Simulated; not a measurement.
# BC3: one candidate structure, part 3 of 4

Aim: relax BC3 from this start, TiAl3 (D0_22) type (I4/mmm, No. 139), and see where it ends.

DFT PBE, scalar-relativistic, plane waves, PAW. Earlier steps stand in the parts before.

## Step 4: The relaxation

File input.yaml:

```yaml
crystal:
  lattice:
    - [-1.1616603068, 1.1616603068, 7.4209087314]
    - [1.1616603068, -1.1616603068, 7.4209087314]
    - [1.1616603068, 1.1616603068, -7.4209087314]
  atoms:
    - { symbol: B, position: [0.0, 0.0, 0.0] }
    - { symbol: C, position: [0.5, 0.5, 0.0] }
    - { symbol: C, position: [0.25, 0.75, 0.5] }
    - { symbol: C, position: [0.75, 0.25, 0.5] }
basis:
  ecutwfc: 420
kpoints:
  mp_grid: { grid: [28, 28, 28] }
hamiltonian:
  xc: pbe
scf:
  occupations: { method: gaussian, width: 0.1 }
output:
  forces: true
  stress: true
  eigenvalues: true
relax:
  adjacent_minimum: "off"
  f_tol: 0.01
  max_steps: 80
  cell: { stress_tol: 0.05 }
```

On the command line:

```bash
dft run input.yaml --threads 1 --pin off --max-ram 2560MiB --backend cpu --events-out ev --progress --plain --runs-dir out
```

The program printed:

```text
Warning: RAYON_NUM_THREADS=1 ignored (pool sized by the plan → 1); use --threads N
basis.fft_grid_basis auto: the FFT boxes are laid along the combinations [[1, 0, 1], [0, 1, 1], [0, 0, 1]] of the cell's own vectors, 2.323, 2.323 and 7.601 Å long. The dense box has 16×16×54 points. Along the cell's own vectors, as sized, it would have 54×54×54, 11.39 times as many. Of the 16 symmetry operations that the crystal satisfies within crystal.symmetry.tolerance (time reversal apart; of a slab, those that keep its plane) the dense box along the cell's own vectors carries 16, and the one as laid loses 12 of those. basis.fft_grid_basis: typed keeps the cell's own vectors: state it where this run's energies or levels are differenced outside the engine with another run's, or held beside a run that keeps those vectors.
Engine: dft, aarch64-unknown-linux-gnu
Pseudopotentials: kind: paw
Pseudopotential: B, paw, valence charge 3, recommended cutoff 420 eV (normal), B.paw
Pseudopotential: C, paw, valence charge 4, recommended cutoff 420 eV (normal), C.paw
Functional definition: PBE
  parameter kappa = 0.804
  parameter beta = 0.06672455060314922
  exchange = pbe_x(kappa = kappa, mu = beta*pi^2/3)
  correlation = pbe_c(beta = beta)
Crystal: 4 atoms, lattice volume = 40.057 Å³
Basis set: ecut = 420 eV, 789 PW (Γ), FFT grids on a1+a3, a2+a3, a3, exchange–correlation on 32×32×108 points (8 copies of the dense FFT grid, shifted against one another)
Bands: 12, of which v1, the nominal top of the filled ones, is band 8 counted from 1 (7 counted from 0)
Symmetry: 16 space group operations
Space group: I4/mmm (ITA 139), of the structure as read, at distance tolerance 3.4e-5 Å
k-points: 1639 of 21952
Non-local potential: B, projectors of the file, l = 0: 2, l = 1: 2, l = 2: 1
Non-local potential: C, projectors of the file, l = 0: 2, l = 1: 2, l = 2: 1
PAW form: soft (Blöchl's): semilocal exchange-correlation on the pseudo side does not see the compensation charge
PAW one-centre angular grid: B, 110 points (default); XC on 64 Gauss nodes
PAW one-centre angular grid: C, 110 points (default); XC on 64 Gauss nodes
Initial density: superposition of atomic densities (neutral atoms: chi_scale 0, normalization atom), corrected by the library's trained network
Initial wavefunctions: pseudopotential atomic-orbital guess
Functional: x = pbe(κ = 0.804, μ = 0.2195149727645171), c = pbe(β = 0.06672455060314922)
SCF iter   1: F=—  HF=-899.955214 eV  |F-HF|=—  |Δ(HF+E_count)|=         —  Δρ=2.58e-2  dr2=1.71e0  ethr=1.77e-3  ⟨swp⟩=5.5  Hψ=116380  notcnv=0
preconditioner: auto → none  [metal: Δε(μ)=0.002 eV  Ē_g=11.494 eV  σ=0.100 eV  W_gap=0.01  n_scr=4 (ndim 8)  ℏωp=22.7 eV  f_vac=0.000  D(μ)=1.35/eV (n_scr^D=4)  sad-step TF]
SCF iter   2: F=—  HF=-899.939723 eV  |F-HF|=—  |Δ(HF+E_count)|=   1.55e-2  Δρ=2.27e-2  dr2=1.40e0  ethr=1.77e-3  ⟨swp⟩=1.0  Hψ=32780  notcnv=0
SCF iter   3: F=—  HF=-899.870039 eV  |F-HF|=—  |Δ(HF+E_count)|=   6.97e-2  Δρ=1.21e-2  dr2=3.43e-1  ethr=1.77e-3  ⟨swp⟩=1.4  Hψ=20780  notcnv=0  defer=1
SCF iter   4: F=—  HF=-899.845885 eV  |F-HF|=—  |Δ(HF+E_count)|=   2.42e-2  Δρ=2.33e-3  dr2=5.12e-3  ethr=1.77e-3  ⟨swp⟩=1.1  Hψ=31375  notcnv=0  defer=154
SCF iter   5: F=—  HF=-899.845779 eV  |F-HF|=—  |Δ(HF+E_count)|=   1.06e-4  Δρ=8.65e-4  dr2=2.04e-4  ethr=3.42e-5  ⟨swp⟩=1.6  Hψ=23978  notcnv=0  defer=240
SCF iter   6: F=—  HF=-899.845853 eV  |F-HF|=—  |Δ(HF+E_count)|=   7.45e-5  Δρ=2.89e-4  dr2=2.80e-5  ethr=1.36e-6  ⟨swp⟩=2.0  Hψ=31504  notcnv=0  defer=240
SCF iter   7: F=—  HF=-899.845886 eV  |F-HF|=—  |Δ(HF+E_count)|=   3.29e-5  Δρ=7.57e-5  dr2=2.73e-6  ethr=1.86e-7  ⟨swp⟩=2.2  Hψ=31869  notcnv=0  defer=243
SCF iter   8: F=-899.845886 eV  HF=-899.845886 eV  |F-HF|=6.40e-9  |Δ(HF+E_count)|=   6.61e-7  Δρ=4.91e-6  dr2=1.21e-8  ethr=6.67e-10  ⟨swp⟩=4.6  Hψ=93766  notcnv=0
SCF 1 converged in 8 iterations: F = -899.845886 eV  dr2 = 1.21e-8
relax step   1: F+E_penalty+E_count = -899.84588563 eV  Δ(F+E_penalty+E_count) = +0.000e0 eV  max|allowed force component| = 6.776e-20 eV/Å  Δτ_max = 0.0000 Å  P = +1.242 GPa  Ω = 40.057 Å³  (8 SCF iters, dr2 threshold 1.00e-7 eV, accepted)
Crystal: 4 atoms, lattice volume = 40.789 Å³
Initial density: handed on by an earlier stage of this run
Initial wavefunctions: those handed on with the density
iter 1 solved again at ethr=9.83e-5 eV; its pass at ethr=3.10e-3 eV (dr2=1.47e-2 eV) is discarded
SCF iter   1: F=—  HF=-899.848492 eV  |F-HF|=—  |Δ(HF+E_count)|=         —  Δρ=2.73e-3  dr2=1.48e-2  ethr=9.83e-5  ⟨swp⟩=1.0  Hψ=158595  notcnv=0
preconditioner: auto → LDOS  [metal: Δε(μ)=0.002 eV  Ē_g=11.460 eV  σ=0.100 eV  W_gap=0.01  n_scr=4 (ndim 8)  ℏωp=22.5 eV  f_vac=0.062  D(μ)=1.25/eV (n_scr^D=4)  β→1.0]
SCF iter   2: F=—  HF=-899.846896 eV  |F-HF|=—  |Δ(HF+E_count)|=   1.60e-3  Δρ=7.58e-4  dr2=1.19e-4  ethr=9.83e-5  ⟨swp⟩=1.1  Hψ=20524  notcnv=0
SCF iter   3: F=—  HF=-899.846961 eV  |F-HF|=—  |Δ(HF+E_count)|=   6.45e-5  Δρ=2.11e-4  dr2=2.29e-5  ethr=7.91e-7  ⟨swp⟩=2.0  Hψ=30533  notcnv=0
SCF iter   4: F=—  HF=-899.846954 eV  |F-HF|=—  |Δ(HF+E_count)|=   6.87e-6  Δρ=4.70e-5  dr2=1.24e-6  ethr=1.53e-7  ⟨swp⟩=2.1  Hψ=28848  notcnv=0
SCF iter   5: F=-899.846954 eV  HF=-899.846954 eV  |F-HF|=3.42e-8  |Δ(HF+E_count)|=   1.74e-7  Δρ=1.16e-5  dr2=5.20e-8  ethr=2.67e-9  ⟨swp⟩=6.1  Hψ=100215  notcnv=0
SCF 2 converged in 5 iterations: F = -899.846954 eV  dr2 = 5.20e-8
relax step   2: F+E_penalty+E_count = -899.84695425 eV  Δ(F+E_penalty+E_count) = -1.069e-3 eV  max|allowed force component| = 4.066e-20 eV/Å  Δτ_max = 0.0000 Å  P = +0.610 GPa  Ω = 40.789 Å³  energy of the carried Pulay correction = -1.974e-3 eV  (5 SCF iters, dr2 threshold 4.00e-7 eV, accepted)
Crystal: 4 atoms, lattice volume = 41.893 Å³
Basis set: ecut = 420 eV, 821 PW (Γ), FFT grids on a1+a3, a2+a3, a3, exchange–correlation on 32×32×108 points (8 copies of the dense FFT grid, shifted against one another)
iter 1 solved again at ethr=2.28e-4 eV; its pass at ethr=3.10e-3 eV (dr2=3.43e-2 eV) is discarded
SCF iter   1: F=—  HF=-899.849256 eV  |F-HF|=—  |Δ(HF+E_count)|=         —  Δρ=3.98e-3  dr2=3.47e-2  ethr=2.28e-4  ⟨swp⟩=1.0  Hψ=160773  notcnv=0
preconditioner: auto → LDOS  [metal: Δε(μ)=0.004 eV  Ē_g=11.413 eV  σ=0.100 eV  W_gap=0.02  n_scr=4 (ndim 8)  ℏωp=22.2 eV  f_vac=0.111  D(μ)=1.20/eV (n_scr^D=4)  β→1.0]
SCF iter   2: F=—  HF=-899.845694 eV  |F-HF|=—  |Δ(HF+E_count)|=   3.56e-3  Δρ=1.20e-3  dr2=3.17e-4  ethr=2.28e-4  ⟨swp⟩=1.1  Hψ=20527  notcnv=0
SCF iter   3: F=—  HF=-899.845768 eV  |F-HF|=—  |Δ(HF+E_count)|=   7.37e-5  Δρ=3.18e-4  dr2=5.76e-5  ethr=2.11e-6  ⟨swp⟩=2.0  Hψ=30633  notcnv=0
SCF iter   4: F=—  HF=-899.845753 eV  |F-HF|=—  |Δ(HF+E_count)|=   1.50e-5  Δρ=8.04e-5  dr2=4.28e-6  ethr=3.84e-7  ⟨swp⟩=2.3  Hψ=28634  notcnv=0
SCF iter   5: F=-899.845752 eV  HF=-899.845752 eV  |F-HF|=1.06e-8  |Δ(HF+E_count)|=   7.47e-7  Δρ=9.28e-6  dr2=1.88e-8  ethr=2.67e-9  ⟨swp⟩=6.6  Hψ=107018  notcnv=0
SCF 3 converged in 5 iterations: F = -899.845752 eV  dr2 = 1.88e-8
relax step   3: F+E_penalty+E_count = -899.84575205 eV  Δ(F+E_penalty+E_count) = +1.202e-3 eV  max|allowed force component| = 1.355e-20 eV/Å  Δτ_max = 0.0000 Å  P = -0.095 GPa  Ω = 41.893 Å³  energy of the carried Pulay correction = -4.867e-3 eV  (5 SCF iters, dr2 threshold 4.00e-7 eV, accepted)
[... from here on, the SCF cycles and remarks between the steps are left out ...]
relax step   4: F+E_penalty+E_count = -899.84571797 eV  Δ(F+E_penalty+E_count) = +3.408e-5 eV  max|allowed force component| = 2.711e-20 eV/Å  Δτ_max = 0.0000 Å  P = -0.031 GPa  Ω = 41.911 Å³  energy of the carried Pulay correction = -4.910e-3 eV  (2 SCF iters, dr2 threshold 5.69e-8 eV, accepted)
relax step   5: F+E_penalty+E_count = -899.85258524 eV  Δ(F+E_penalty+E_count) = -6.867e-3 eV  max|allowed force component| = 2.711e-20 eV/Å  Δτ_max = 0.0000 Å  P = +0.177 GPa  Ω = 41.911 Å³  stress off target by 3.93e-1 GPa  SCF on the basis re-selected at this cell (its energy is not comparable with the rows above)  (5 SCF iters)
relax step   6: F+E_penalty+E_count = -899.85203825 eV  Δ(F+E_penalty+E_count) = +5.470e-4 eV  max|allowed force component| = 5.421e-20 eV/Å  Δτ_max = 0.0000 Å  P = +0.093 GPa  Ω = 42.611 Å³  energy of the carried Pulay correction = -1.839e-3 eV  (5 SCF iters, dr2 threshold 3.87e-7 eV, accepted)
relax step   7: F+E_penalty+E_count = -899.85040693 eV  Δ(F+E_penalty+E_count) = +1.631e-3 eV  max|allowed force component| = 2.372e-20 eV/Å  Δτ_max = 0.0000 Å  P = -0.004 GPa  Ω = 43.352 Å³  energy of the carried Pulay correction = -3.927e-3 eV  (5 SCF iters, dr2 threshold 1.02e-7 eV, accepted)
relax step   8: F+E_penalty+E_count = -899.85521002 eV  Δ(F+E_penalty+E_count) = -4.803e-3 eV  max|allowed force component| = 3.049e-20 eV/Å  Δτ_max = 0.0000 Å  P = +0.067 GPa  Ω = 43.352 Å³  stress off target by 2.09e-1 GPa  SCF on the basis re-selected at this cell (its energy is not comparable with the rows above)  (5 SCF iters)
relax step   9: F+E_penalty+E_count = -899.85422508 eV  Δ(F+E_penalty+E_count) = +9.849e-4 eV  max|allowed force component| = 4.405e-20 eV/Å  Δτ_max = 0.0000 Å  P = +0.038 GPa  Ω = 43.948 Å³  energy of the carried Pulay correction = -1.558e-3 eV  (5 SCF iters, dr2 threshold 1.10e-7 eV, accepted)
relax step  10: F+E_penalty+E_count = -899.85286076 eV  Δ(F+E_penalty+E_count) = +1.364e-3 eV  max|allowed force component| = 2.372e-20 eV/Å  Δτ_max = 0.0000 Å  P = +0.001 GPa  Ω = 44.484 Å³  energy of the carried Pulay correction = -3.082e-3 eV  (6 SCF iters, dr2 threshold 2.44e-8 eV, accepted)
relax step  11: F+E_penalty+E_count = -899.85635292 eV  Δ(F+E_penalty+E_count) = -3.492e-3 eV  max|allowed force component| = 6.607e-20 eV/Å  Δτ_max = 0.0000 Å  P = +0.020 GPa  Ω = 44.484 Å³  stress off target by 1.19e-1 GPa  SCF on the basis re-selected at this cell (its energy is not comparable with the rows above)  (4 SCF iters)
relax step  12: F+E_penalty+E_count = -899.85503738 eV  Δ(F+E_penalty+E_count) = +1.316e-3 eV  max|allowed force component| = 1.355e-20 eV/Å  Δτ_max = 0.0000 Å  P = +0.005 GPa  Ω = 45.102 Å³  energy of the carried Pulay correction = -1.599e-3 eV  (6 SCF iters, dr2 threshold 3.54e-8 eV, accepted)
relax step  13: F+E_penalty+E_count = -899.85455254 eV  Δ(F+E_penalty+E_count) = +4.848e-4 eV  max|allowed force component| = 6.776e-21 eV/Å  Δτ_max = 0.0000 Å  P = +0.000 GPa  Ω = 45.284 Å³  energy of the carried Pulay correction = -2.099e-3 eV  (7 SCF iters, accepted)
relax step  14: F+E_penalty+E_count = -899.85682728 eV  Δ(F+E_penalty+E_count) = -2.275e-3 eV  max|allowed force component| = 8.470e-21 eV/Å  Δτ_max = 0.0000 Å  P = +0.008 GPa  Ω = 45.284 Å³  stress off target by 7.11e-2 GPa  SCF on the basis re-selected at this cell (its energy is not comparable with the rows above)  (4 SCF iters)
relax step  15: F+E_penalty+E_count = -899.85580109 eV  Δ(F+E_penalty+E_count) = +1.026e-3 eV  max|allowed force component| = 3.049e-20 eV/Å  Δτ_max = 0.0000 Å  P = -0.000 GPa  Ω = 45.742 Å³  energy of the carried Pulay correction = -1.146e-3 eV  (5 SCF iters, dr2 threshold 1.26e-8 eV, accepted)
relax step  16: F+E_penalty+E_count = -899.85556721 eV  Δ(F+E_penalty+E_count) = +2.339e-4 eV  max|allowed force component| = 3.049e-20 eV/Å  Δτ_max = 0.0000 Å  P = -0.000 GPa  Ω = 45.833 Å³  energy of the carried Pulay correction = -1.383e-3 eV  (6 SCF iters, accepted)
iter 1 solved again at ethr=7.35e-8 eV; its pass at ethr=3.10e-3 eV (dr2=1.10e-5 eV) is discarded
SCF iter   1: F=—  HF=-899.856963 eV  |F-HF|=—  |Δ(HF+E_count)|=         —  Δρ=6.56e-5  dr2=3.32e-7  ethr=7.35e-8  ⟨swp⟩=3.3  Hψ=178120  notcnv=0
preconditioner: auto → LDOS  [metal: Δε(μ)=0.001 eV  Ē_g=11.341 eV  σ=0.100 eV  W_gap=0.00  n_scr=6 (ndim 8)  ℏωp=21.2 eV  f_vac=0.178  D(μ)=1.35/eV (n_scr^D=6)  β→1.0]
SCF iter   2: F=—  HF=-899.857032 eV  |F-HF|=—  |Δ(HF+E_count)|=   6.95e-5  Δρ=5.37e-6  dr2=5.98e-9  ethr=2.21e-9  ⟨swp⟩=2.0  Hψ=32121  notcnv=0
SCF iter   3: F=—  HF=-899.857032 eV  |F-HF|=—  |Δ(HF+E_count)|=   7.78e-9  Δρ=6.64e-7  dr2=1.50e-10  ethr=3.98e-11  ⟨swp⟩=2.0  Hψ=31601  notcnv=0
SCF iter   4: F=-899.857032 eV  HF=-899.857032 eV  |F-HF|=1.36e-12  |Δ(HF+E_count)|=  1.01e-10  Δρ=9.74e-8  dr2=5.67e-12  ethr=1.00e-12  ⟨swp⟩=5.9  Hψ=85199  notcnv=0
SCF 17 converged in 4 iterations: F = -899.857032 eV  dr2 = 5.67e-12
relax step  17: F+E_penalty+E_count = -899.85703198 eV  Δ(F+E_penalty+E_count) = -1.465e-3 eV  max|allowed force component| = 8.470e-21 eV/Å  Δτ_max = 0.0000 Å  P = +0.003 GPa  Ω = 45.833 Å³  stress off target by 4.32e-2 GPa  SCF on the basis re-selected at this cell (its energy is not comparable with the rows above)  (4 SCF iters)
basis re-selected at this cell: Δ(F+E_penalty+E_count) = -1.465e-3 eV, ΔP = +0.004 GPa vs the last step (what re-selecting the basis moved, of the pressure what is left beyond the Pulay correction that the steps carried, after the strain that the cell walked since its last selection, with what the two solves' SCF thresholds leave and, on support functions, any second-order correction that the steps lacked; it is no measure of the basis error at this ecutwfc). This SCF's stress stands 4.32e-2 GPa from its target on what of the cell is left free (relax.cell.stress_tol is 5.00e-2 GPa) and its largest allowed force component is 8.47e-21 eV/Å (relax.f_tol is 1.00e-2 eV/Å): within both
SCF converged after 4 iterations
Free energy (F): -899.857032 eV
Harris-Foulkes:  -899.857032 eV  (|F-HF|=1.36e-12)
Internal energy: -899.850290 eV  (E = F + TS)
E sigma→0 (E₀):  -899.853661 eV
Entropy (-TS):   -0.006742 eV (-1.685 meV/atom)
Fermi energy:    4.141863 eV
--- Per-component energies (eV) ---
  E_band       = -47.882194
  E_kinetic    = 305.884287
  E_local      = -696.309528  (includes V_loc(G=0)·N_el)
  E_nonlocal   = 94.033986
  E_hartree    = 240.062365
  E_xc         = -172.797575
  E_vxc        = -212.082399  (∫ρ·V_xc dr)
  E_paw        = -373.796396  (= ΣΔE_a)
  E_vpaw       = -19.533324  (= ΣTr[D̂ρ^β])
  E_aug_tail   = 0.000013  (compensation charges beyond the density's cutoff)
  E_ewald      = -296.927442
  E_smearing   = -0.006742  (= −TS)
  E_closure    = 0.000000  (closes the sum)
  Σ components = -899.857032   (vs F -899.857032, Δ=0.00e0)
--- Forces (eV/Å), atoms counted from 1 ---
  atom   1  B      0.00000000    -0.00000000     0.00000000
  atom   2  C     -0.00000000     0.00000000     0.00000000
  atom   3  C      0.00000000    -0.00000000     0.00000000
  atom   4  C      0.00000000    -0.00000000     0.00000000
  max |Σ_I F_I| component: 2.03e-20 eV/Å
--- Stress (GPa, compression-positive) ---
       -0.016816       0.000000       0.000000
        0.000000      -0.016816      -0.000000
       -0.000000       0.000000       0.043233
  P = ⅓ Tr σ = 0.0032 GPa (0.032 kbar)
--- Band table (eV; the first three rows and the last of 1639) ---
  k-point 0: bands = ["-14.6227", "-12.5626", "-2.6868", "-1.7611", "1.3751", "1.3751", "3.1501", "3.1501", "7.6945", "11.1110", "11.5078", "12.4730"]
  k-point 1: bands = ["-14.5690", "-12.5125", "-2.6231", "-1.6969", "1.2191", "1.2943", "2.9652", "3.1112", "7.7613", "11.2565", "11.5648", "12.3355"]
  k-point 2: bands = ["-14.4079", "-12.3625", "-2.4326", "-1.5046", "0.7831", "1.0677", "2.4560", "2.9986", "7.9601", "11.6773", "11.7294", "11.9476"]
  k-point 1638: bands = ["-14.6225", "-12.5632", "-2.5758", "-1.9075", "1.3752", "1.3752", "3.1502", "3.1502", "9.0149", "9.2395", "11.1111", "12.4749"]
--- Relaxed structure (12 steps of the walk, 12 accepted, 5 SCFs on fresh bases) ---
  F+E_penalty+E_count = -899.85703198 eV   max|allowed force component| = 8.470e-21 eV/Å   (the final SCF, on the basis selected at the relaxed cell)
  cell:  # Å, volume = 45.8325 Å³
    - [-1.1641212879470288, 1.1641212879470288, 8.455069931614482]
    - [1.1641212879470288, -1.1641212879470288, 8.455069931614482]
    - [1.1641212879470288, 1.1641212879470288, -8.455069931614482]
  atoms:
    - { symbol: B, position: [-1.982676751715074e-36, 9.533259782281892e-35, 9.245811207107385e-35] }
    - { symbol: C, position: [0.5, 0.5, 2.771997594212257e-35] }
    - { symbol: C, position: [0.25, 0.75, 0.5] }
    - { symbol: C, position: [0.75, 0.25, 0.5] }
```

It took 14 min on 1 thread of Arm Neoverse V2, shared host; peak memory 1.1 GiB.

Step by step:

| step | E - E(step 1) (eV/cell) | largest force component (eV/Å) | pressure (GPa) | volume (Å³) |
| --- | --- | --- | --- | --- |
| 1 | 0.0000 | 0.0000 | 1.24 | 40.06 |
| 2 | -0.0011 | 0.0000 | 0.61 | 40.79 |
| 3 | 0.0001 | 0.0000 | -0.09 | 41.89 |
| 4 | 0.0002 | 0.0000 | -0.03 | 41.91 |
| 5 | -0.0067 | 0.0000 | 0.18 | 41.91 |
| 6 | -0.0062 | 0.0000 | 0.09 | 42.61 |
| 7 | -0.0045 | 0.0000 | 0.00 | 43.35 |
| 8 | -0.0093 | 0.0000 | 0.07 | 43.35 |
| 9 | -0.0083 | 0.0000 | 0.04 | 43.95 |
| 10 | -0.0070 | 0.0000 | 0.00 | 44.48 |
| 11 | -0.0105 | 0.0000 | 0.02 | 44.48 |
| 12 | -0.0092 | 0.0000 | 0.01 | 45.10 |
| 13 | -0.0087 | 0.0000 | 0.00 | 45.28 |
| 14 | -0.0109 | 0.0000 | 0.01 | 45.28 |
| 15 | -0.0099 | 0.0000 | 0.00 | 45.74 |
| 16 | -0.0097 | 0.0000 | 0.00 | 45.83 |
| 17 | -0.0111 | 0.0000 | 0.00 | 45.83 |

Step 1 is the start. Steps 5, 8, 11, 14, 17 each repeat the geometry before them on a plane-wave basis chosen anew, so the energy can jump there without any move. The walk judges its steps with a correction for the finite basis (Pulay term) that this column leaves out, so accepted steps can climb here and lower ones be refused.

Lengths and angles in the start's conventional setting:

|  | before | after | change |
| --- | --- | --- | --- |
| a (Å) | 2.323 | 2.328 | +0.2 % |
| b (Å) | 2.323 | 2.328 | +0.2 % |
| c (Å) | 14.842 | 16.910 | +13.9 % |
| volume (Å³/atom) | 10.01 | 11.46 | +14.4 % |
| shortest distance (Å) | 1.643 | 1.646 | +0.2 % |
| space group (0.01 Å) | I4/mmm | I4/mmm | same |

The end holds layers, chains or molecules that no bond joins, and this functional has no dispersion term, so the space between them comes out too large.

The run keeps the 16 symmetry operations of the start, so it could not have lowered the symmetry.

(Continued in part 4 of 4.)
